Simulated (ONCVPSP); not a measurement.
# Pseudopotential generation for N: ONCV, PBEsol

Task: generate the file, and judge it by its errors in other configurations, its logarithmic derivatives, its ghosts and its cutoff.

Method: ONCVPSP 4.0.1.1 (patched build), PBEsol, scalar-relativistic.

### Step 1. Starting point

Typed settings, in words:

* element: nitrogen (N, Z = 7)
* type: optimised norm-conserving Vanderbilt (ONCV)
* frozen core: [He]
* valence charge: 5
* reference configuration: 2s2 2p3
* partial waves: 2s: rc 1.00 bohr, ncon 5, nbas 10, qcut 7.3 1/bohr, 3 projectors, debl 2.5 Ha; 2p: rc 2.15 bohr, ncon 3, nbas 7, qcut 7.6 1/bohr, 2 projectors, debl 1 Ha; d scattering state at 0.35 Ha: rc 2.05 bohr, ncon 3, nbas 7, qcut 4.3 1/bohr, 2 projectors, debl 2.9 Ha
* local potential: polynomial inside 0.70 bohr (lpopt 5, dvloc0 3 Ha)
* core correction: not asked for

The outer shells as boxes (Hund's rule for the drawing; the calculation is spin-unpolarised):

```
[He] core
2s [↑↓]
2p [↑ ][↑ ][↑ ]
```

The nodes and maxima of the atom's own shells, from an earlier all-electron run, set the scale for the radii.

All-electron outer shells of the reference configuration (PBEsol, scalar-relativistic, ld1.x):

```tsv
shell	level (eV)	outermost node (bohr)	outermost maximum (bohr)
1s	-383.09	–	0.15
2s	-18.46	0.32	1.02
2p	-7.04	–	0.98
```

### Step 2. The generation run

N.dat reads:

```
# ATOM AND REFERENCE CONFIGURATION
# atsym  z   nc   nv     iexc    psfile
  N 7.00    1    2  -116133      upf
#
#   n    l    f
    1    0    2.00
    2    0    2.00
    2    1    3.00
#
# PSEUDOPOTENTIAL AND OPTIMIZATION
# lmax
    2
#
#   l,   rc,      ep,       ncon, nbas, qcut
    0    1.00    0.00    5   10    7.30
    1    2.15    0.00    3    7    7.60
    2    2.05    0.35    3    7    4.30
#
# LOCAL POTENTIAL
# lloc, lpopt,  rc(5),   dvloc0
    4    5    0.70    3.00
#
# VANDERBILT-KLEINMAN-BYLANDER PROJECTORs
# l, nproj, debl
    0    3    2.50
    1    2    1.00
    2    2    2.90
#
# MODEL CORE CHARGE
# icmod, fcfact, rcfact
    0    0.00    0.00
#
# LOG DERIVATIVE ANALYSIS
# epsh1, epsh2, depsh
   -2.00    5.00    0.02
#
# OUTPUT GRID
# rlmax, drl
    6.00    0.01
#
# TEST CONFIGURATIONS
# ncnf
    4
# nvcnf
#   n    l    f
    2
    2    0    2.00
    2    1    2.00
#
    2
    2    0    2.00
    2    1    1.00
#
    2
    2    0    2.00
    2    1    0.00
#
    2
    2    0    1.00
    2    1    4.00
#
```

On the command line:

```bash
$ oncvpsp.x < N.dat > N.out
```

The output, N.out (without the consistency checks and plot data):

```text
ONCVPSP  (Optimized Norm-Conservinng Vanderbilt PSeudopotential)
scalar-relativistic version 4.0.1.1, modified

#   n    l    f        energy (Ha)
    1    0    2.00    -1.4078261E+01
    2    0    2.00    -6.7823740E-01
    2    1    3.00    -2.5857614E-01

Reference configufation results
  iterations    23
  all-electron total energy (Ha)   -5.42417131D+01

Begin loop to  construct optimized pseudo wave functions
and semi-local pseudopoentials for all angular momenta

   Wellstate for l =  0  n =  4
     eigenvalue =   1.8218
     asymptotic potential =   2.3218
     half-point radius =  3.5573

   Wellstate for l =  0  n =  4
     eigenvalue =   4.3218
     asymptotic potential =   4.8218
     half-point radius =  2.2985

Calculating optimized projector #   1

 for l=   0

    Fraction of norm inside rc  0.330177
    Optimizing pswf for qcut=   7.31 a_B^-1,  ecut=  26.72 Ha
    Residual kinetic energy error=  1.15D-03 Ha

    Energy error per electron        Cutoff
         Ha          eV             Ha
         0.01000     0.27211       17.89
         0.00100     0.02721       27.53
         0.00010     0.00272      167.41
         0.00001     0.00027      286.52

Calculating optimized projector #   2

 for l=   0

    Fraction of norm inside rc  0.065412
    Optimizing pswf for qcut=   7.31 a_B^-1,  ecut=  26.72 Ha
    Residual kinetic energy error=  6.62D-04 Ha

    Energy error per electron        Cutoff
         Ha          eV             Ha
         0.01000     0.27211       15.32
         0.00100     0.02721       25.11
         0.00010     0.00272       61.79
         0.00001     0.00027      333.41

Calculating optimized projector #   3

 for l=   0

    Fraction of norm inside rc  0.073011
    Optimizing pswf for qcut=   7.31 a_B^-1,  ecut=  26.72 Ha
    Residual kinetic energy error=  2.44D-03 Ha

    Energy error per electron        Cutoff
         Ha          eV             Ha
         0.01000     0.27211       20.27
         0.00100     0.02721       47.40
         0.00010     0.00272      118.69
         0.00001     0.00027      287.20

   Wellstate for l =  1  n =  4
     eigenvalue =   0.7414
     asymptotic potential =   1.2414
     half-point radius =  6.2954

Calculating optimized projector #   1

 for l=   1

    Fraction of norm inside rc  0.821735
    Optimizing pswf for qcut=   7.59 a_B^-1,  ecut=  28.84 Ha
    Residual kinetic energy error=  9.88D-09 Ha

    Energy error per electron        Cutoff
         Ha          eV             Ha
         0.01000     0.27211       12.68
         0.00100     0.02721       16.68
         0.00010     0.00272       20.06
         0.00001     0.00027       22.76

Calculating optimized projector #   2

 for l=   1

    Fraction of norm inside rc  0.111139
    Optimizing pswf for qcut=   7.59 a_B^-1,  ecut=  28.84 Ha
    Residual kinetic energy error=  2.82D-08 Ha

    Energy error per electron        Cutoff
         Ha          eV             Ha
         0.01000     0.27211       11.74
         0.00100     0.02721       16.44
         0.00010     0.00272       20.23
         0.00001     0.00027       23.20

   Wellstate for l =  2  n =  3
     eigenvalue =   0.3500
     asymptotic potential =   0.8500
     half-point radius =  5.9432

   Wellstate for l =  2  n =  5
     eigenvalue =   3.2500
     asymptotic potential =   3.7500
     half-point radius =  3.6778

Calculating optimized projector #   1

 for l=   2

    Fraction of norm inside rc  0.055663
    Optimizing pswf for qcut=   4.30 a_B^-1,  ecut=   9.24 Ha
    Residual kinetic energy error=  2.28D-05 Ha

    Energy error per electron        Cutoff
         Ha          eV             Ha
         0.01000     0.27211        1.74
         0.00100     0.02721        4.57
         0.00010     0.00272        7.42
         0.00001     0.00027       13.65

Calculating optimized projector #   2

 for l=   2

    Fraction of norm inside rc  0.189893
    Optimizing pswf for qcut=   4.30 a_B^-1,  ecut=   9.24 Ha
    Residual kinetic energy error=  1.19D-02 Ha

    Energy error per electron        Cutoff
         Ha          eV             Ha
         0.01000     0.27211        9.69
         0.00100     0.02721       23.49
         0.00010     0.00272       57.22
         0.00001     0.00027       91.11

Construct Vanderbilt / Kleinmman-Bylander projectors

B matrix Hermiticity error, ll=   0
   1   2   -1.0919E-04
   1   3   -2.9102E-04
   2   3   -8.5210E-05

  Orthonormal projector coefficients -6.0987E+02  1.0071E+01  1.7453E+00

B matrix Hermiticity error, ll=   1
   1   2   -2.5263E-05

  Orthonormal projector coefficients -1.2132E+00 -8.1328E-01

B matrix Hermiticity error, ll=   2
   1   2   -2.1984E-05

  Orthonormal projector coefficients -2.6186E+01 -1.7534E+00

Pseudoatom total energy   -9.495891

Diagnostic tests using Vanderbilt-Kleinman-Bylander pseudopotentials
  1 or more projectors used as specified by nproj input data

   l    rcore       rmatch      e in        delta e   norm test  slope test

   0   1.0028271   1.0332751  -0.6782374  -0.0000100   1.0000368   1.0002685
   0   1.0028271   1.0332751   1.8217626   0.0000114   1.0001917   1.0001917
   0   1.0028271   1.0332751   4.3217626   0.0000057   1.0003108   1.0003108

   1   2.1565901   2.2220689  -0.2585761  -0.0000008   1.0000228   1.0000265
   1   2.1565901   2.2220689   0.7414239  -0.0000008   1.0000554   1.0000554

   2   2.0558137   2.1182327   0.3500000  -0.0000627   0.9999652   0.9999652
   2   2.0558137   2.1182327   3.2500000  -0.0001046   1.0000080   1.0000080

 Testing for bound ghosts
   n   l    E NL Schr. Eq   E Basis Diag.   E Cutoff

       0                     -379.697097    553.53  WARNING - GHOST(-)
   1   0       -0.678247       -0.639001    553.53

   2   1       -0.258577       -0.258095     47.82

       2                      -13.212992     60.32  WARNING - GHOST(-)

 Testing for highly-localized positive-energy ghosts
       l    <radius>/rc     E Basis Diag.   E Cutoff

       0        0.551409       79.566178    553.53  WARNING - GHOST(+)

       0        0.571464      143.648535    553.53  WARNING - GHOST(+)

       0        0.694761      222.496618    553.53  WARNING - GHOST(+)

Test configuration 0

   n   l     f        eae           eps        diff
   1   0  2.0000  -14.07826094
   2   0  2.0000   -0.67823740   -0.67824740   -1.00D-05
   2   1  3.0000   -0.25857614   -0.25857696   -8.16D-07

    Total energies and differences
      AE_ref= -5.42417131D+01  AE_tst= -5.42417131D+01  dif=  0.00D+00
      PS_ref= -9.49589142D+00  PS_tst= -9.49589142D+00  dif= -1.78D-15
      PSP excitation error=  1.78D-15

Test configuration 1

   n   l     f        eae           eps        diff
   1   0  2.0000  -14.70031204
   2   0  2.0000   -1.18720198   -1.18546490    1.74D-03
   2   1  2.0000   -0.75697434   -0.75083449    6.14D-03

    Total energies and differences
      AE_ref= -5.42417131D+01  AE_tst= -5.37448299D+01  dif=  4.97D-01
      PS_ref= -9.49589142D+00  PS_tst= -9.00120852D+00  dif=  4.95D-01
      PSP excitation error=  2.20D-03

Test configuration 2

   n   l     f        eae           eps        diff
   1   0  2.0000  -15.51414266
   2   0  2.0000   -1.79931263   -1.78792871    1.14D-02
   2   1  1.0000   -1.37310305   -1.34622838    2.69D-02

    Total energies and differences
      AE_ref= -5.42417131D+01  AE_tst= -5.26887532D+01  dif=  1.55D+00
      PS_ref= -9.49589142D+00  PS_tst= -7.96002575D+00  dif=  1.54D+00
      PSP excitation error=  1.71D-02

Test configuration 3

   n   l     f        eae           eps        diff
   1   0  2.0000  -16.50284249
   2   0  2.0000   -2.49361961   -2.45835285    3.53D-02

    Total energies and differences
      AE_ref= -5.42417131D+01  AE_tst= -5.09657752D+01  dif=  3.28D+00
      PS_ref= -9.49589142D+00  PS_tst= -6.28372836D+00  dif=  3.21D+00
      PSP excitation error=  6.38D-02

Test configuration 4

   n   l     f        eae           eps        diff
   1   0  2.0000  -14.10773985
   2   0  1.0000   -0.69489454   -0.69690172   -2.01D-03
   2   1  4.0000   -0.27418065   -0.27603260   -1.85D-03

    Total energies and differences
      AE_ref= -5.42417131D+01  AE_tst= -5.38215162D+01  dif=  4.20D-01
      PS_ref= -9.49589142D+00  PS_tst= -9.07561500D+00  dif=  4.20D-01
      PSP excitation error= -7.95D-05
```

Wall time 2.8 s (1 thread of Intel Xeon 6975P-C, shared host).

All-electron and pseudo partial waves u(r) = r·R(r), from the program's wave files:

| r (bohr) | 2p AE | 2p PS | 2s AE | 2s PS |
| --- | --- | --- | --- | --- |
| 0.108 | 0.0826 | 0.0290 | -0.3856 | 0.0775 |
| 0.215 | 0.2355 | 0.1102 | -0.2618 | 0.1684 |
| 0.322 | 0.3901 | 0.2307 | 0.0073 | 0.2776 |
| 0.430 | 0.5225 | 0.3739 | 0.2837 | 0.4097 |
| 0.538 | 0.6251 | 0.5183 | 0.5135 | 0.5485 |
| 0.645 | 0.6984 | 0.6452 | 0.6831 | 0.6806 |
| 0.752 | 0.7457 | 0.7432 | 0.7965 | 0.7926 |
| 0.860 | 0.7716 | 0.8071 | 0.8627 | 0.8624 |
| 0.968 | 0.7798 | 0.8361 | 0.8904 | 0.8904 |
| 1.075 | 0.7746 | 0.8358 | 0.8894 | 0.8894 |
| 1.182 | 0.7596 | 0.8144 | 0.8679 | 0.8679 |
| 1.290 | 0.7372 | 0.7796 | 0.8320 | 0.8320 |
| 1.398 | 0.7100 | 0.7386 | 0.7869 | 0.7869 |
| 1.505 | 0.6797 | 0.6968 | 0.7370 | 0.7370 |
| 1.612 | 0.6476 | 0.6563 | 0.6846 | 0.6845 |
| 1.720 | 0.6141 | 0.6178 | 0.6311 | 0.6311 |
| 1.828 | 0.5804 | 0.5816 | 0.5787 | 0.5786 |
| 1.935 | 0.5474 | 0.5476 | 0.5285 | 0.5285 |
| 2.042 | 0.5150 | 0.5150 | 0.4809 | 0.4809 |
| 2.150 | 0.4833 | 0.4833 | 0.4358 | 0.4358 |
| 2.258 | 0.4527 | 0.4527 | 0.3937 | 0.3937 |
| 2.365 | 0.4238 | 0.4238 | 0.3552 | 0.3552 |
| 2.472 | 0.3962 | 0.3962 | 0.3198 | 0.3198 |
| 2.580 | 0.3698 | 0.3698 | 0.2872 | 0.2871 |
| 2.688 | 0.3448 | 0.3448 | 0.2574 | 0.2574 |
| 2.795 | 0.3215 | 0.3215 | 0.2307 | 0.2307 |

### Step 3. The configuration tests of the same run

The tests as a table, with energies relative to 2s2 2p3.

```tsv
valence configuration	charge	ΔE all-electron (eV)	error AE − PS (meV)
2s2 2p2	+1	13.521	+60
2s2 2p1	+2	42.258	+465
2s2 2p0	+3	89.143	+1736
2s1 2p4	0	11.434	-2.2
```

### Step 4. Does it scatter like the atom?

Taken from the files of the generation run. The phase is arctan(r·R′/R) of the radial function R, unwrapped, with energies in Ha. A pole is an energy at which the radial function vanishes at the test radius. The pseudo phase is shifted by a multiple of π to meet the all-electron one at the reference energy. Levels narrower than the energy grid can be missing from the poles. The last column is the largest difference on the grid between −0.5 and +0.5 Ha.

| channel | radius (bohr) | reference (Ha) | poles AE | poles PS | window around the reference with phases within 0.05 rad (Ha) | largest difference near zero (rad) |
| --- | --- | --- | --- | --- | --- | --- |
| s | 1.01 | -0.68 | 4.68 | 4.68 | the whole range | 0.000 |
| p | 2.18 | -0.26 | 0.01, 3.25 | 0.01, 3.27 | below 4.8 | 0.000 |
| d | 2.08 | 0.35 | 2.47 | 2.48 | below 4.0 | 0.002 |

Phases (rad) along the scan:

| E (Ha) | d AE | d PS | p AE | p PS |
| --- | --- | --- | --- | --- |
| -1.98 | 1.294 | 1.297 | 1.256 | 1.256 |
| -1.62 | 1.265 | 1.268 | 1.203 | 1.203 |
| -1.26 | 1.227 | 1.229 | 1.113 | 1.113 |
| -0.90 | 1.173 | 1.175 | 0.911 | 0.911 |
| -0.54 | 1.091 | 1.093 | 0.082 | 0.082 |
| -0.18 | 0.952 | 0.953 | -1.329 | -1.329 |
| 0.18 | 0.675 | 0.676 | -1.712 | -1.712 |
| 0.54 | 0.073 | 0.073 | -1.988 | -1.988 |
| 0.90 | -0.710 | -0.706 | -2.531 | -2.531 |
| 1.26 | -1.139 | -1.134 | -3.664 | -3.664 |
| 1.62 | -1.343 | -1.338 | -4.246 | -4.245 |
| 1.98 | -1.461 | -1.458 | -4.457 | -4.457 |
| 2.34 | -1.545 | -1.542 | -4.566 | -4.565 |
| 2.70 | -1.617 | -1.615 | -4.635 | -4.634 |
| 3.06 | -1.692 | -1.692 | -4.688 | -4.686 |
| 3.42 | -1.794 | -1.794 | -4.734 | -4.731 |
| 3.78 | -1.979 | -1.968 | -4.780 | -4.775 |
| 4.14 | -2.502 | -2.401 | -4.834 | -4.825 |
| 4.50 | -3.731 | -3.461 | -4.912 | -4.892 |
| 4.86 | -4.269 | -4.125 | -5.052 | -5.002 |

### Step 5. Convergence and ghost test

Read off the output, the cutoffs (Ha) at which the residual kinetic energy of the hardest occupied pseudo-wave falls to 1 and 0.1 mHa per electron: 28 Ha and 167 Ha.

The program's own ghost test: GHOST(-) flagged for s at -10332.1 eV, d at -359.5 eV; GHOST(+) flagged for s at 2165.1 eV, s at 3908.9 eV, s at 6054.4 eV.

Cutoff (Ha) at which the first wave of each channel reaches a given error (Ha per electron):

| error | s | p | d |
| --- | --- | --- | --- |
| 1.0e-02 | 17.9 | 12.7 | 1.7 |
| 3.2e-03 | 22.6 | 14.8 | 3.1 |
| 1.0e-03 | 27.5 | 16.7 | 4.6 |
| 3.2e-04 | 56.1 | 18.5 | 6.1 |
| 1.0e-04 | 167.4 | 20.1 | 7.4 |
| 3.2e-05 | 261.6 | 21.5 | 9.0 |
| 1.0e-05 | 286.5 | 22.8 | 13.7 |

### Step 6. What came out

```
                                                quantity                                     value
  cutoffs for 1 and 0.1 mHa per electron, occupied waves                          28 Ha and 167 Ha
                                            bound ghosts        s at -10332.08 eV, d at -359.54 eV
                                          GHOST(+) flags  s at 2165 eV, s at 3909 eV, s at 6054 eV
                            largest test error (AE − PS)                    +1736 meV, for 2s2 2p0
largest phase difference near zero energy, channels read                                 0.002 rad
```

What this shows: A bound ghost (s, d) makes it unfit for use: electrons can fall into a state that the atom doesn't have. By total energies transferability is poor: the largest error is 1736 meV on 89.1 eV, for 2s2 2p0. That test lies far up in energy; among those under 40 eV, nearer to bonding, the largest error is 60 meV. It counts as of middling hardness, with 28 Ha needed at the looser tolerance. The tighter tolerance needs 167 Ha, and converged work needs a cutoff nearer that. At the looser tolerance the 2s wave is the slowest; 2p needs 17 Ha. Near zero energy the phases of the channels with partial waves agree within 0.002 rad. The program also flags highly localised states, GHOST(+) (s). All of this concerns the isolated atom, not yet a solid.
